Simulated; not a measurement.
# W2Se: a trial structure relaxed, part 3 of 3

Aim: relax W2Se from this start, Cu2Sb type (P4/nmm, No. 129), and see where it ends.

DFT PBE, scalar-relativistic, plane waves, PAW.

## Step 4: Relaxing cell and atoms

Input file input.yaml:

```yaml
crystal:
  lattice:
    - [4.0030860205, 0.0, 0.0]
    - [0.0, 4.0030860205, 0.0]
    - [0.0, 0.0, 6.9286998395]
  atoms:
    - { symbol: W, position: [0.0, 0.0, 0.0] }
    - { symbol: W, position: [0.5, 0.5, 0.0] }
    - { symbol: W, position: [0.0, 0.5, 0.2490104511] }
    - { symbol: W, position: [0.5, 0.0, 0.7509895489] }
    - { symbol: Se, position: [0.0, 0.5, 0.6486195021] }
    - { symbol: Se, position: [0.5, 0.0, 0.3513804979] }
basis:
  ecutwfc: 420
kpoints:
  mp_grid: { grid: [10, 10, 6] }
hamiltonian:
  xc: pbe
scf:
  occupations: { method: gaussian, width: 0.1 }
output:
  forces: true
  stress: true
  eigenvalues: true
relax:
  adjacent_minimum: "off"
  f_tol: 0.01
  max_steps: 80
  cell: { stress_tol: 0.05 }
```

Launch:

```bash
dft run input.yaml --threads 1 --pin off --max-ram 2560MiB --backend cpu --events-out ev --progress --plain --runs-dir out
```

What it wrote:

```text
Warning: RAYON_NUM_THREADS=1 ignored (pool sized by the plan → 1); use --threads N
Engine: dft, aarch64-unknown-linux-gnu
Pseudopotentials: kind: paw
Pseudopotential: W, paw, valence charge 14, recommended cutoff 420 eV (normal), W.paw
Pseudopotential: Se, paw, valence charge 16, recommended cutoff 420 eV (normal), Se.paw
Functional definition: PBE
  parameter kappa = 0.804
  parameter beta = 0.06672455060314922
  exchange = pbe_x(kappa = kappa, mu = beta*pi^2/3)
  correlation = pbe_c(beta = beta)
Crystal: 6 atoms, lattice volume = 111.030 Å³
Basis set: ecut = 420 eV, 2159 PW (Γ), exchange–correlation on 54×54×96 points (8 copies of the dense FFT grid, shifted against one another)
Bands: 53, of which v1, the nominal top of the filled ones, is band 44 counted from 1 (43 counted from 0)
Symmetry: 16 space group operations
Space group: P4/nmm (ITA 129), of the structure as read, at distance tolerance 4.8e-5 Å
k-points: 84 of 600
Non-local potential: W, projectors of the file, l = 0: 3, l = 1: 2, l = 2: 2, l = 3: 1
Non-local potential: Se, projectors of the file, l = 0: 2, l = 1: 2, l = 2: 3, l = 3: 1
PAW form: soft (Blöchl's): semilocal exchange-correlation on the pseudo side does not see the compensation charge
PAW one-centre angular grid: W, 590 points (default); XC on 64 Gauss nodes
PAW one-centre angular grid: Se, 590 points (default); XC on 64 Gauss nodes
Initial density: superposition of atomic densities (neutral atoms: chi_scale 0, normalization atom), corrected by the library's trained network
Initial wavefunctions: pseudopotential atomic-orbital guess
Functional: x = pbe(κ = 0.804, μ = 0.2195149727645171), c = pbe(β = 0.06672455060314922)
SCF iter   1: F=—  HF=-52474.119541 eV  |F-HF|=—  |Δ(HF+E_count)|=         —  Δρ=1.30e-2  dr2=5.77e-1  ethr=1.77e-3  ⟨swp⟩=5.5  Hψ=16215  notcnv=0
preconditioner: auto → Kerker (q_TF=auto, 2.625 Å⁻¹)  [metal: Δε(μ)=0.003 eV  Ē_g=6.367 eV  σ=0.100 eV  W_gap=0.02  n_scr=36 (ndim 8)  ℏωp=21.1 eV  f_vac=0.000  D(μ)=4.19/eV (n_scr^D=36)]
SCF iter   2: F=—  HF=-52474.079493 eV  |F-HF|=—  |Δ(HF+E_count)|=   4.00e-2  Δρ=7.13e-3  dr2=1.77e-1  ethr=6.55e-4  ⟨swp⟩=1.0  Hψ=5124  notcnv=0  defer=1
SCF iter   3: F=—  HF=-52474.061040 eV  |F-HF|=—  |Δ(HF+E_count)|=   1.85e-2  Δρ=1.01e-3  dr2=3.04e-3  ethr=2.01e-4  ⟨swp⟩=2.0  Hψ=4960  notcnv=0  defer=1
SCF iter   4: F=—  HF=-52474.060476 eV  |F-HF|=—  |Δ(HF+E_count)|=   5.64e-4  Δρ=4.25e-4  dr2=3.39e-4  ethr=3.46e-6  ⟨swp⟩=2.0  Hψ=7659  notcnv=0  defer=1
SCF iter   5: F=—  HF=-52474.060351 eV  |F-HF|=—  |Δ(HF+E_count)|=   1.25e-4  Δρ=1.60e-4  dr2=4.47e-5  ethr=3.85e-7  ⟨swp⟩=2.0  Hψ=7655  notcnv=0  defer=1
SCF iter   6: F=—  HF=-52474.060294 eV  |F-HF|=—  |Δ(HF+E_count)|=   5.73e-5  Δρ=3.99e-5  dr2=2.95e-6  ethr=5.07e-8  ⟨swp⟩=2.0  Hψ=5336  notcnv=0  defer=104
SCF iter   7: F=—  HF=-52474.060294 eV  |F-HF|=—  |Δ(HF+E_count)|=   3.85e-7  Δρ=1.35e-5  dr2=4.33e-7  ethr=3.35e-9  ⟨swp⟩=2.2  Hψ=6247  notcnv=0  defer=105
SCF iter   8: F=-52474.060294 eV  HF=-52474.060294 eV  |F-HF|=8.85e-9  |Δ(HF+E_count)|=   7.01e-8  Δρ=3.76e-6  dr2=2.96e-8  ethr=1.14e-10  ⟨swp⟩=9.6  Hψ=16753  notcnv=0
SCF 1 converged in 8 iterations: F = -52474.060294 eV  dr2 = 2.96e-8
relax step   1: F+E_penalty+E_count = -52474.06029413 eV  Δ(F+E_penalty+E_count) = +0.000e0 eV  max|allowed force component| = 2.069e-1 eV/Å  Δτ_max = 0.0000 Å  P = +0.895 GPa  Ω = 111.030 Å³  (8 SCF iters, dr2 threshold 1.00e-7 eV, accepted)
Crystal: 6 atoms, lattice volume = 113.455 Å³
Basis set: ecut = 420 eV, 2207 PW (Γ), exchange–correlation on 54×54×96 points (8 copies of the dense FFT grid, shifted against one another)
Initial density: handed on by an earlier stage of this run
Initial wavefunctions: those handed on with the density
iter 1 solved again at ethr=5.25e-5 eV; its pass at ethr=3.10e-3 eV (dr2=4.62e-2 eV) is discarded
SCF iter   1: F=—  HF=-52474.080179 eV  |F-HF|=—  |Δ(HF+E_count)|=         —  Δρ=6.56e-3  dr2=4.42e-2  ethr=5.25e-5  ⟨swp⟩=2.0  Hψ=19567  notcnv=0
preconditioner: auto → Kerker (q_TF=auto, 2.615 Å⁻¹)  [metal: Δε(μ)=0.020 eV  Ē_g=6.246 eV  σ=0.100 eV  W_gap=0.11  n_scr=36 (ndim 8)  ℏωp=20.9 eV  f_vac=0.000  D(μ)=3.47/eV (n_scr^D=20)]
SCF iter   2: F=—  HF=-52474.076014 eV  |F-HF|=—  |Δ(HF+E_count)|=   4.17e-3  Δρ=3.75e-3  dr2=1.49e-2  ethr=5.02e-5  ⟨swp⟩=1.0  Hψ=4452  notcnv=0
SCF iter   3: F=—  HF=-52474.073978 eV  |F-HF|=—  |Δ(HF+E_count)|=   2.04e-3  Δρ=3.86e-4  dr2=4.32e-4  ethr=1.69e-5  ⟨swp⟩=2.0  Hψ=5442  notcnv=0
SCF iter   4: F=—  HF=-52474.073951 eV  |F-HF|=—  |Δ(HF+E_count)|=   2.71e-5  Δρ=1.50e-4  dr2=7.10e-5  ethr=4.91e-7  ⟨swp⟩=2.0  Hψ=7767  notcnv=0
SCF iter   5: F=—  HF=-52474.073924 eV  |F-HF|=—  |Δ(HF+E_count)|=   2.71e-5  Δρ=6.08e-5  dr2=1.29e-5  ethr=8.07e-8  ⟨swp⟩=2.0  Hψ=7751  notcnv=0
SCF iter   6: F=—  HF=-52474.073924 eV  |F-HF|=—  |Δ(HF+E_count)|=   2.91e-7  Δρ=2.31e-5  dr2=1.02e-6  ethr=1.46e-8  ⟨swp⟩=2.0  Hψ=5690  notcnv=0
SCF iter   7: F=-52474.073924 eV  HF=-52474.073924 eV  |F-HF|=1.05e-8  |Δ(HF+E_count)|=   5.81e-8  Δρ=6.81e-6  dr2=8.37e-8  ethr=6.82e-10  ⟨swp⟩=5.5  Hψ=16052  notcnv=0
SCF 2 converged in 7 iterations: F = -52474.073924 eV  dr2 = 8.37e-8
relax step   2: F+E_penalty+E_count = -52474.07392434 eV  Δ(F+E_penalty+E_count) = -1.363e-2 eV  max|allowed force component| = 9.321e-2 eV/Å  Δτ_max = 0.0574 Å  P = -0.546 GPa  Ω = 113.455 Å³  energy of the carried Pulay correction = -6.039e-4 eV  (7 SCF iters, dr2 threshold 6.00e-7 eV, accepted)
Crystal: 6 atoms, lattice volume = 112.665 Å³
Basis set: ecut = 420 eV, 2175 PW (Γ), exchange–correlation on 54×54×96 points (8 copies of the dense FFT grid, shifted against one another)
iter 1 solved again at ethr=6.06e-6 eV; its pass at ethr=3.10e-3 eV (dr2=5.33e-3 eV) is discarded
SCF iter   1: F=—  HF=-52474.079095 eV  |F-HF|=—  |Δ(HF+E_count)|=         —  Δρ=1.55e-3  dr2=5.20e-3  ethr=6.06e-6  ⟨swp⟩=2.1  Hψ=18284  notcnv=0
preconditioner: auto → Kerker (q_TF=auto, 2.618 Å⁻¹)  [metal: Δε(μ)=0.009 eV  Ē_g=6.265 eV  σ=0.100 eV  W_gap=0.05  n_scr=36 (ndim 8)  ℏωp=21.0 eV  f_vac=0.000  D(μ)=3.76/eV (n_scr^D=36)]
SCF iter   2: F=—  HF=-52474.078531 eV  |F-HF|=—  |Δ(HF+E_count)|=   5.65e-4  Δρ=9.17e-4  dr2=2.17e-3  ethr=5.91e-6  ⟨swp⟩=1.0  Hψ=4452  notcnv=0
SCF iter   3: F=—  HF=-52474.078141 eV  |F-HF|=—  |Δ(HF+E_count)|=   3.90e-4  Δρ=1.47e-4  dr2=1.14e-4  ethr=2.46e-6  ⟨swp⟩=2.0  Hψ=5473  notcnv=0
SCF iter   4: F=—  HF=-52474.078086 eV  |F-HF|=—  |Δ(HF+E_count)|=   5.51e-5  Δρ=6.64e-5  dr2=1.14e-5  ethr=1.29e-7  ⟨swp⟩=2.0  Hψ=7812  notcnv=0
SCF iter   5: F=—  HF=-52474.078082 eV  |F-HF|=—  |Δ(HF+E_count)|=   3.74e-6  Δρ=3.25e-5  dr2=2.16e-6  ethr=1.30e-8  ⟨swp⟩=2.0  Hψ=7773  notcnv=0
SCF iter   6: F=-52474.078082 eV  HF=-52474.078082 eV  |F-HF|=4.72e-8  |Δ(HF+E_count)|=   1.89e-7  Δρ=1.10e-5  dr2=2.47e-7  ethr=6.82e-10  ⟨swp⟩=6.2  Hψ=16734  notcnv=0
the search or the solves at the SCF's close seem to have found levels that the self-consistency loop had missed (the run counts 1). By its estimate they hold under 1e-12 electrons; where the run keeps them, the occupations were computed again with them
SCF 3 converged in 6 iterations: F = -52474.078082 eV  dr2 = 2.47e-7
relax step   3: F+E_penalty+E_count = -52474.07808217 eV  Δ(F+E_penalty+E_count) = -4.158e-3 eV  max|allowed force component| = 4.641e-2 eV/Å  Δτ_max = 0.0221 Å  P = +0.318 GPa  Ω = 112.665 Å³  energy of the carried Pulay correction = -4.086e-4 eV  (6 SCF iters, dr2 threshold 6.00e-7 eV, accepted)
[... 11 lines left out ...]
relax step   4: F+E_penalty+E_count = -52474.07837299 eV  Δ(F+E_penalty+E_count) = -2.908e-4 eV  max|allowed force component| = 4.661e-2 eV/Å  Δτ_max = 0.0042 Å  P = -0.235 GPa  Ω = 112.959 Å³  energy of the carried Pulay correction = -4.813e-4 eV  (6 SCF iters, dr2 threshold 4.38e-7 eV, accepted)
[... 11 lines left out ...]
relax step   5: F+E_penalty+E_count = -52474.07876826 eV  Δ(F+E_penalty+E_count) = -3.953e-4 eV  max|allowed force component| = 2.011e-2 eV/Å  Δτ_max = 0.0022 Å  P = -0.061 GPa  Ω = 112.922 Å³  energy of the carried Pulay correction = -4.723e-4 eV  (6 SCF iters, dr2 threshold 4.05e-7 eV, accepted)
[... 11 lines left out ...]
relax step   6: F+E_penalty+E_count = -52474.07909597 eV  Δ(F+E_penalty+E_count) = -3.277e-4 eV  max|allowed force component| = 3.788e-3 eV/Å  Δτ_max = 0.0032 Å  P = +0.065 GPa  Ω = 112.991 Å³  energy of the carried Pulay correction = -4.894e-4 eV  (6 SCF iters, dr2 threshold 8.69e-8 eV, accepted)
[... 11 lines left out ...]
relax step   7: F+E_penalty+E_count = -52474.07913395 eV  Δ(F+E_penalty+E_count) = -3.799e-5 eV  max|allowed force component| = 1.155e-3 eV/Å  Δτ_max = 0.0013 Å  P = -0.001 GPa  Ω = 113.098 Å³  energy of the carried Pulay correction = -5.158e-4 eV  (6 SCF iters, dr2 threshold 1.80e-8 eV, accepted)
Basis set: ecut = 420 eV, 2215 PW (Γ), exchange–correlation on 60×60×96 points (8 copies of the dense FFT grid, shifted against one another)
Initial wavefunctions: pseudopotential atomic-orbital guess (no wavefunctions were taken with the density)
iter 1 solved again at ethr=1.52e-8 eV; its pass at ethr=3.10e-3 eV (dr2=1.34e-5 eV) is discarded
SCF iter   1: F=—  HF=-52474.078772 eV  |F-HF|=—  |Δ(HF+E_count)|=         —  Δρ=3.90e-4  dr2=3.83e-6  ethr=1.52e-8  ⟨swp⟩=3.8  Hψ=29244  notcnv=0
preconditioner: auto → Kerker (q_TF=auto, 2.617 Å⁻¹)  [metal: Δε(μ)=0.033 eV  Ē_g=6.261 eV  σ=0.100 eV  W_gap=0.18  n_scr=36 (ndim 8)  ℏωp=20.9 eV  f_vac=0.000  D(μ)=4.14/eV (n_scr^D=36)]
SCF iter   2: F=—  HF=-52474.079424 eV  |F-HF|=—  |Δ(HF+E_count)|=   6.52e-4  Δρ=1.98e-4  dr2=9.86e-7  ethr=4.36e-9  ⟨swp⟩=1.7  Hψ=4555  notcnv=0
SCF iter   3: F=—  HF=-52474.079651 eV  |F-HF|=—  |Δ(HF+E_count)|=   2.27e-4  Δρ=2.28e-6  dr2=8.30e-10  ethr=1.12e-9  ⟨swp⟩=1.6  Hψ=4546  notcnv=0
SCF iter   4: F=—  HF=-52474.079651 eV  |F-HF|=—  |Δ(HF+E_count)|=   1.95e-8  Δρ=6.29e-7  dr2=3.79e-10  ethr=1.00e-12  ⟨swp⟩=2.4  Hψ=7969  notcnv=0
iter 5 did not close the SCF: its close was put off for the readings that it lacked (scf_convergence_deferred on its scf_iter line)
SCF iter   5: F=-52474.079651 eV  HF=-52474.079651 eV  |F-HF|=7.28e-12  |Δ(HF+E_count)|=  6.55e-11  Δρ=2.45e-7  dr2=5.88e-11  ethr=1.00e-12  ⟨swp⟩=1.1  Hψ=4654  notcnv=0
SCF iter   6: F=-52474.079651 eV  HF=-52474.079651 eV  |F-HF|=7.28e-12  |Δ(HF+E_count)|=  7.28e-12  Δρ=4.10e-8  dr2=2.04e-12  ethr=1.00e-12  ⟨swp⟩=3.0  Hψ=14076  notcnv=0
SCF 8 converged in 6 iterations: F = -52474.079651 eV  dr2 = 2.04e-12
relax step   8: F+E_penalty+E_count = -52474.07965070 eV  Δ(F+E_penalty+E_count) = -5.168e-4 eV  max|allowed force component| = 1.005e-3 eV/Å  Δτ_max = 0.0000 Å  P = -0.001 GPa  Ω = 113.098 Å³  stress off target by 6.44e-3 GPa  SCF on the basis re-selected at this cell (its energy is not comparable with the rows above)  (6 SCF iters)
basis re-selected at this cell: Δ(F+E_penalty+E_count) = -5.168e-4 eV, ΔP = -0.001 GPa vs the last step (what re-selecting the basis moved, of the pressure what is left beyond the Pulay correction that the steps carried, after the strain that the cell walked since its last selection, with what the two solves' SCF thresholds leave and, on support functions, any second-order correction that the steps lacked; it is no measure of the basis error at this ecutwfc). The dense FFT grid was sized anew with the basis: this SCF ran on 30×30×48 points, the steps before it on 27×27×48, so part of this shift can come from that change (see relax.cell in the input reference). This SCF's stress stands 6.44e-3 GPa from its target on what of the cell is left free (relax.cell.stress_tol is 5.00e-2 GPa) and its largest allowed force component is 1.00e-3 eV/Å (relax.f_tol is 1.00e-2 eV/Å): within both
SCF converged after 6 iterations
Free energy (F): -52474.079651 eV
Harris-Foulkes:  -52474.079651 eV  (|F-HF|=7.28e-12)
Internal energy: -52474.058932 eV  (E = F + TS)
E sigma→0 (E₀):  -52474.069291 eV
Entropy (-TS):   -0.020719 eV (-3.453 meV/atom)
Fermi energy:    16.483192 eV
--- Per-component energies (eV) ---
  E_band       = -1164.897493
  E_kinetic    = 2032.608630
  E_local      = -7356.962367  (includes V_loc(G=0)·N_el)
  E_nonlocal   = -1177.786846
  E_hartree    = 3275.246892
  E_xc         = -1271.796033
  E_vxc        = -1146.117248  (∫ρ·V_xc dr)
  E_paw        = -38076.129452  (= ΣΔE_a)
  E_vpaw       = -67.132021  (= ΣTr[D̂ρ^β])
  E_aug_tail   = -0.001421  (compensation charges beyond the density's cutoff)
  E_ewald      = -9899.238334
  E_smearing   = -0.020719  (= −TS)
  E_closure    = 0.000000  (closes the sum)
  Σ components = -52474.079651   (vs F -52474.079651, Δ=0.00e0)
--- Forces (eV/Å), atoms counted from 1 ---
  atom   1  W      0.00000000    -0.00000000     0.00000000
  atom   2  W     -0.00000000     0.00000000     0.00000000
  atom   3  W     -0.00000000     0.00000000     0.00100474
  atom   4  W      0.00000000    -0.00000000    -0.00100474
  atom   5  Se     0.00000000    -0.00000000    -0.00052660
  atom   6  Se    -0.00000000     0.00000000     0.00052660
  max |Σ_I F_I| component: 1.08e-19 eV/Å
--- Stress (GPa, compression-positive) ---
        0.001292       0.000000      -0.000000
        0.000000       0.001292      -0.000000
       -0.000000      -0.000000      -0.006439
  P = ⅓ Tr σ = -0.0013 GPa (-0.013 kbar)
--- Band table (eV; the first three rows and the last of 84) ---
  k-point 0: bands = ["-57.1725", "-57.0916", "-56.9869", "-56.9749", "-31.9543", "-31.9536", "-31.9482", "-31.9482", "-31.9471", "-31.9471", "-31.9426", "-31.9415", "-31.9398", "-31.9393", "-21.9069", "-21.9069", "-21.8174", "-21.5460", "-21.5460", "-21.3726", "-21.2978", "-21.0629", "-21.0629", "-20.9632", "-20.8948", "-20.8948", "1.9685", "3.2349", "9.5359", "11.6814", "11.9410", "12.3523", "12.6354", "12.6931", "12.6931", "13.0402", "13.0658", "13.0658", "15.0521", "15.0545", "15.0545", "15.1350", "15.8922", "15.8922", "16.4119", "17.2421", "17.7504", "18.6256", "18.6256", "19.8564", "19.8564", "20.0077", "20.0719"]
  k-point 1: bands = ["-57.1725", "-57.0916", "-56.9869", "-56.9749", "-31.9543", "-31.9536", "-31.9482", "-31.9482", "-31.9471", "-31.9471", "-31.9426", "-31.9415", "-31.9398", "-31.9393", "-21.9068", "-21.9068", "-21.8178", "-21.5462", "-21.5462", "-21.3715", "-21.2978", "-21.0628", "-21.0628", "-20.9640", "-20.8948", "-20.8948", "2.0007", "3.2013", "9.4486", "11.1892", "12.3450", "12.6380", "12.6383", "12.6837", "12.6837", "13.0781", "13.1444", "13.1444", "14.9251", "14.9251", "14.9721", "15.4024", "15.8179", "15.8179", "16.3719", "17.1655", "17.7999", "18.7641", "18.7641", "19.8996", "19.9544", "20.0802", "20.0802"]
  k-point 2: bands = ["-57.1725", "-57.0916", "-56.9869", "-56.9749", "-31.9543", "-31.9536", "-31.9482", "-31.9482", "-31.9471", "-31.9471", "-31.9426", "-31.9415", "-31.9398", "-31.9393", "-21.9066", "-21.9066", "-21.8187", "-21.5466", "-21.5466", "-21.3692", "-21.2978", "-21.0625", "-21.0625", "-20.9655", "-20.8950", "-20.8950", "2.0719", "3.1269", "9.3278", "10.6712", "12.6441", "12.6750", "12.6750", "12.9019", "12.9849", "13.1627", "13.3189", "13.3189", "14.6522", "14.6522", "14.8065", "15.6804", "15.6804", "16.0319", "16.2988", "16.9973", "17.8924", "19.0421", "19.0421", "19.3624", "19.8893", "20.1911", "20.6022"]
  k-point 83: bands = ["-57.0912", "-57.0912", "-57.0217", "-57.0217", "-31.9538", "-31.9538", "-31.9484", "-31.9484", "-31.9471", "-31.9471", "-31.9421", "-31.9421", "-31.9392", "-31.9392", "-22.0063", "-22.0063", "-21.8630", "-21.8630", "-21.4126", "-21.4126", "-20.9970", "-20.9970", "-20.9875", "-20.9875", "-20.8927", "-20.8927", "3.0574", "3.0574", "10.9480", "10.9480", "11.5382", "11.5382", "11.5678", "11.5678", "13.1485", "13.1485", "13.4713", "13.4713", "15.4457", "15.4457", "15.8281", "15.8281", "16.7336", "16.7336", "17.0014", "17.0014", "17.9766", "17.9766", "18.3885", "18.3885", "19.3118", "19.3118", "20.0668"]
--- Relaxed structure (7 steps of the walk, 7 accepted, 1 SCFs on fresh bases) ---
  F+E_penalty+E_count = -52474.07965070 eV   max|allowed force component| = 1.005e-3 eV/Å   (the final SCF, on the basis selected at the relaxed cell)
  cell:  # Å, volume = 113.0980 Å³
    - [4.04681958691124, -1.694292022298987e-33, 6.817278086182394e-34]
    - [-2.0151047129118128e-33, 4.04681958691124, -1.5639618667375266e-33]
    - [6.246864462346975e-34, -2.7069671447367343e-33, 6.906011404668559]
  atoms:
    - { symbol: W, position: [5.0833042976535944e-34, -9.973036452646738e-35, -1.3561590263499912e-19] }
    - { symbol: W, position: [0.5, 0.5, -1.3561590263500001e-19] }
    - { symbol: W, position: [5.891420764984371e-34, 0.5, 0.2431096016454796] }
    - { symbol: W, position: [0.5, 4.911344584720509e-35, 0.7568903983545203] }
    - { symbol: Se, position: [-1.3533447949632974e-33, 0.5, 0.6438463020063352] }
    - { symbol: Se, position: [0.5, 1.303009787782998e-35, 0.3561536979936647] }
```

Run time: 4.1 min. Hardware: 1 thread of Arm Neoverse V1, shared host; peak memory 0.61 GiB.

Relaxation path:

```
step  E - E(step 1) (eV/cell)  largest force component (eV/Å)  pressure (GPa)  volume (Å³)
   1                   0.0000                          0.2069            0.89       111.03
   2                  -0.0136                          0.0932           -0.55       113.46
   3                  -0.0178                          0.0464            0.32       112.67
   4                  -0.0181                          0.0466           -0.24       112.96
   5                  -0.0185                          0.0201           -0.06       112.92
   6                  -0.0188                          0.0038            0.06       112.99
   7                  -0.0188                          0.0012            0.00       113.10
   8                  -0.0194                          0.0010            0.00       113.10
```

Step 1 is the start. Step 8 repeats the geometry before it on a plane-wave basis chosen anew for that cell, so its energy need not be comparable with the rows above.

|  | before | after | change |
| --- | --- | --- | --- |
| a (Å) | 4.003 | 4.047 | +1.1 % |
| b (Å) | 4.003 | 4.047 | +1.1 % |
| c (Å) | 6.929 | 6.906 | -0.3 % |
| volume (Å³/atom) | 18.51 | 18.85 | +1.9 % |
| shortest distance (Å) | 2.643 | 2.629 | -0.5 % |
| space group (0.01 Å) | P4/nmm | P4/nmm | same |

The run keeps the 16 symmetry operations of the start, so it could not have lowered the symmetry.

## Step 5: Changing settings: ecutrho_ratio 8, hubbard.sites [{species: W, l: d, u_eff: 5.0}], hubbard.double_counting amf, accuracy low, ecutwfc left out

Input file input.yaml:

```yaml
crystal:
  lattice:
    - [4.0468195869, 0.0, 0.0]
    - [0.0, 4.0468195869, 0.0]
    - [0.0, 0.0, 6.9060114047]
  atoms:
    - { symbol: W, position: [0.0, 0.0, 0.0] }
    - { symbol: W, position: [0.5, 0.5, 0.0] }
    - { symbol: W, position: [0.0, 0.5, 0.2431096016] }
    - { symbol: W, position: [0.5, 0.0, 0.7568903984] }
    - { symbol: Se, position: [0.0, 0.5, 0.643846302] }
    - { symbol: Se, position: [0.5, 0.0, 0.356153698] }
basis:
  ecutrho_ratio: 8
kpoints:
  mp_grid: { grid: [10, 10, 6] }
hamiltonian:
  xc: pbe
  hubbard: { sites: [{ species: W, l: d, u_eff: 5.0 }], double_counting: amf }
scf:
  occupations: { method: gaussian, width: 0.1 }
output:
  forces: true
  eigenvalues: true
  stress: true
accuracy: low
```

Launch:

```bash
dft run input.yaml --threads 1 --pin off --max-ram 2560MiB --backend cpu --events-out ev --progress --plain --runs-dir out
```

What it wrote, cut to the lines that bear on the results:

```text
Warning: RAYON_NUM_THREADS=1 ignored (pool sized by the plan → 1); use --threads N
W: projections on atomic orbitals take those of the free atom [Kr 4d10 4f14] 5s2 5p6 5d4 6s2, of charge +0.00 (hamiltonian.pseudopotentials.projection_atoms); the dataset's partial waves leave at most 6.5e-5 of an orbital's norm unspanned inside its sphere
[...]
  atom   3  W      0.00000000     0.00000000     1.57696512
  atom   4  W      0.00000000     0.00000000    -1.57696512
  atom   5  Se     0.00000000     0.00000000     0.77553773
  atom   6  Se     0.00000000     0.00000000    -0.77553773
[...]
--- Stress (GPa, compression-positive) ---
       -0.066277       0.000000       0.000000
        0.000000      -0.066277       0.000000
        0.000000       0.000000       5.777093
  P = ⅓ Tr σ = 1.8815 GPa (18.815 kbar)
--- Band table (eV; the first three rows and the last of 84) ---
[...]
Occupation matrices written to <dir>
```

It took 53 s on 1 thread of Arm Neoverse V1, shared host; peak memory 0.99 GiB.

| run | ending | energy change | pressure (GPa) | gap (eV) | force (eV/Å) | cycles | time |
| --- | --- | --- | --- | --- | --- | --- | --- |
| step 4 | converged | 0 | 0.0 | 0.00 | 0.00 | - | 4.1 min |
| variant | converged | -232.5 meV/atom (U changed: no physical gain or loss) | 1.9 | 0.00 | 1.58 | 11 | 53 s |

Changing the numerical grids, Hubbard U and accuracy level moves the energy by -232.5 meV/atom, and the pressure goes from 0.0 to 1.9 GPa and the largest force goes from 0.00 to 1.58 eV/Å. The U term adds an energy of its own, so the shift says nothing about which run is better.

## Step 6: Results

The summary covers parts 1 to 3. Changes of volume or cell count from the first structure of part 1.

Formation energies count from the elements, computed with the same settings in runs not shown here.

```
                          quantity                                                                      value
                              cell  a = 4.047 Å, b = 4.047 Å, c = 6.906 Å, α = 90.00°, β = 90.00°, γ = 90.00°
                       space group                                                           P4/nmm (No. 129)
                            volume                                                              18.85 Å³/atom
                   gap on the mesh                                                               none (metal)
formation energy from the elements                                                             +0.565 eV/atom
```

The space group stayed P4/nmm, and from the first guess the volume went from 17.93 to 18.85 Å³/atom. The formation energy of +0.56 eV/atom is positive, so the elements lie lower than this structure; another structure of the compound can lie lower. The runs treat W without spin-orbit coupling.
